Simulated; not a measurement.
# CaPdS2: a trial structure relaxed, part 3 of 3

The task: take a trial cell of CaPdS2 to zero force and stress.

DFT PBE, scalar-relativistic, plane waves, PAW. The steps go on from the part before.

## (5) Spin check on a coarse mesh

Input file input.yaml:

```yaml
crystal:
  lattice:
    - [3.7600883073, 0.0, 0.0]
    - [-1.8800441536, 3.2563319946, 0.0]
    - [0.0, 0.0, 9.4484036736]
  atoms:
    - { symbol: Ca, position: [0.0, 0.0, 0.5] }
    - { symbol: Pd, position: [0.0, 0.0, 0.0], spin: 1.0 }
    - { symbol: S, position: [0.0, 0.0, 0.2309586623] }
    - { symbol: S, position: [0.0, 0.0, 0.7690413377] }
basis:
  ecutwfc: 420
kpoints:
  mp_grid: { grid: [6, 6, 2] }
hamiltonian:
  xc: pbe
scf:
  occupations: { method: gaussian, width: 0.1 }
  lower_state_search: "off"
output:
  forces: true
  stress: true
  eigenvalues: true
  populations: true
magnetization:
  spin_polarized: true
```

Command:

```console
$ dft run input.yaml --threads 1 --pin off --max-ram 2048MiB --backend cpu --events-out ev --progress --plain --runs-dir out
```

Log, shortened:

```text
[...]
SCF converged after 17 iterations
Magnetization: 0.0000 μB (20.0000 up, 20.0000 down)
Absolute magnetization: 0.0000 μB (∫|ρ↑−ρ↓|, with the PAW one-centre terms)
Spin contamination: 0.0000 ħ² per cell (⟨S²⟩ above its minimum at these occupations)
[...]
       -0.000000       0.079277       0.000000
        0.000000       0.000000      -0.029620
  P = ⅓ Tr σ = 0.0430 GPa (0.430 kbar)
--- Band table (eV; the first three rows and the last of 28) ---
[... band rows left out ...]
[...]
--- Löwdin populations: 4 sites ---
  site symbol       q [e]    m [muB]
     0     Ca      8.6454    -0.0000
     1     Pd     17.0937     0.0000
     2      S      6.7810     0.0000
     3      S      6.7810     0.0000
  spilling = 0.017472 (of n_electrons = 40.000000)
```

Wall time 9.8 s (1 thread of Arm Neoverse V2, shared host); peak memory 0.38 GiB.

By site:

```
atom  Löwdin electrons
 Ca1              8.65
 Pd2             17.09
  S3              6.78
  S4              6.78
```

The Löwdin counts miss 0.70 of the 40 electrons, which the atomic orbitals do not span, so they are no charges.

The same cell is solved with trial moments on Pd. The largest site moment that stays is 0.00 μB and the cell's total 0.00 μB. The workflow keeps spin only above 0.25 μB on a site, so the next run goes without spin.

## (6) Full relaxation

The end of the coarse run is made exact in the group found at a tolerance of 0.06 Å and reduced to its primitive cell.

Input file input.yaml:

```yaml
crystal:
  lattice:
    - [3.7600883073, 0.0, 0.0]
    - [-1.8800441536, 3.2563319946, 0.0]
    - [0.0, 0.0, 9.4484036736]
  atoms:
    - { symbol: Ca, position: [0.0, 0.0, 0.5] }
    - { symbol: Pd, position: [0.0, 0.0, 0.0] }
    - { symbol: S, position: [0.0, 0.0, 0.2309586623] }
    - { symbol: S, position: [0.0, 0.0, 0.7690413377] }
basis:
  ecutwfc: 420
kpoints:
  mp_grid: { grid: [12, 12, 6] }
hamiltonian:
  xc: pbe
scf:
  occupations: { method: gaussian, width: 0.1 }
output:
  forces: true
  stress: true
  eigenvalues: true
relax:
  adjacent_minimum: "off"
  f_tol: 0.01
  max_steps: 80
  cell: { stress_tol: 0.05 }
```

Command:

```console
$ dft run input.yaml --threads 1 --pin off --max-ram 2048MiB --backend cpu --events-out ev --progress --plain --runs-dir out
```

Log, shortened:

```text
Warning: RAYON_NUM_THREADS=1 ignored (pool sized by the plan → 1); use --threads N
[...]
[... 5 set-up lines as earlier in the session ...]
[...]
Crystal: 4 atoms, lattice volume = 115.687 Å³
[...]
  cell:  # Å, volume = 115.6957 Å³
    - [3.763166434687662, -2.8891124802946572e-11, 0.0]
    - [-1.8815832173188105, 3.2589977311228746, 0.0]
    - [0.0, 0.0, 9.433649009566222]
  atoms:
    - { symbol: Ca, position: [-8.238986925682432e-38, 3.645971283925206e-37, 0.5] }
    - { symbol: Pd, position: [-2.4234116027942517e-37, 6.136783348978496e-38, 0.0] }
    - { symbol: S, position: [-3.5192702027782825e-37, -1.7447717365665576e-37, 0.2313808849030611] }
    - { symbol: S, position: [6.76658049814078e-37, -2.5148778822564974e-37, 0.768619115096939] }
```

Wall time 46 s (1 thread of Arm Neoverse V2, shared host); peak memory 0.47 GiB.

Step by step:

```
step  E - E(step 1) (eV/cell)  largest force component (eV/Å)  pressure (GPa)  volume (Å³)
   1                   0.0000                          0.0543           -0.10       115.69
   2                  -0.0004                          0.0064            0.04       115.64
   3                  -0.0004                          0.0008            0.00       115.70
   4                  -0.0004                          0.0008            0.00       115.70
```

Step 1 is the start. Step 4 repeats the geometry before it on a plane-wave basis chosen anew for that cell, so its energy need not be comparable with the rows above.

|  | before | after | change |
| --- | --- | --- | --- |
| a (Å) | 3.760 | 3.763 | +0.1 % |
| b (Å) | 3.760 | 3.763 | +0.1 % |
| c (Å) | 9.448 | 9.434 | -0.2 % |
| volume (Å³/atom) | 28.92 | 28.92 | 0.0 % |
| shortest distance (Å) | 2.182 | 2.183 | 0.0 % |
| space group (0.01 Å) | P6/mmm | P6/mmm | same |

Forces and stress were held to the start's 24 operations: a distortion of lower symmetry was not tested.

## (7) What came out

What follows sums up all 3 parts. Changes of volume or cell count from the first structure of part 1.

```
                              quantity                                                                       value
symmetry at the end (tolerance 0.05 Å)                                                space group P6/mmm (No. 191)
                     conventional cell  a = 3.763 Å, b = 3.763 Å, c = 9.434 Å, α = 90.00°, β = 90.00°, γ = 120.00°
                                volume                                                               28.92 Å³/atom
              energy over the elements                                                               +0.11 eV/atom
                       gap on the mesh                                                                none (metal)
```

What this shows: The space group P6/mmm (No. 191) is kept, and the volume per atom grows by 17.9 % from the first guess. The formation energy is positive, so the separate elements lie lower. No finished test with a distortion of lower symmetry is shown, so the end may be a saddle point. Other magnetic orders were not searched.
